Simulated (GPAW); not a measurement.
Runs of GPAW 26.7.0 on BiS. Symmetry: R-3m, No. 166, trigonal system. The conventional cell has a = 4.219 Å, b = 4.219 Å, c = 10.501 Å, α = 90.00°, β = 90.00°, γ = 120.00°. Around Bi (site symmetry -3m) lie 6 S at 3.00 Å. Around S (site symmetry -3m) lie 6 Bi at 3.00 Å. The cell was built by a generator and needn't be a form met in nature.

```tsv
task	cell	optimizer	fmax	max steps	target pressure	convergence	gap on the mesh (eV)	pressure (GPa)
relaxation of cell and atoms	relaxed to 2 GPa	BFGS	0.02 eV/Å	60	2 GPa	density=1e-05 forces=0.0001	none	2.0
relaxation of cell and atoms	relaxed	BFGS	0.02 eV/Å	60	-	density=1e-05 forces=0.0001	none	0.0
single point	as given	-	-	-	-	-	none	(a)
single point	strain = 0.04	-	-	-	-	-	none	-5.1
```

Alike in all rows: level PBE; potentials or basis GPAW PAW data sets (gpaw-data 1.2.1), pw; no spin polarisation; k mesh 8 × 8 × 8; cutoff (eV) 600; smearing fermi-dirac 0.05 eV.

**Question.** Estimate the missing entries.

**Answer.** (a) -1.4.

Caveats: spin-orbit coupling is left out, which moves the levels of the heavy elements; the real-space grid changes only in steps as the cell moves (some runs); the density grid can change from cell to cell, which puts small steps into energies and stress (some runs).

A k mesh can miss the band edges, and the runs leave out spin-orbit coupling on Bi.

A gap of «none» marks a metal or a gap under the smearing width.

Wall time of the runs with 2 atoms in the input: PBE single point (2 runs), 31 to 73 s each; PBE cell relaxation (2 runs), 6.1 to 8 min each. They ran on one thread of Arm Neoverse V2. This isn't a like-for-like benchmark. The hosts were shared, so the times are rough.
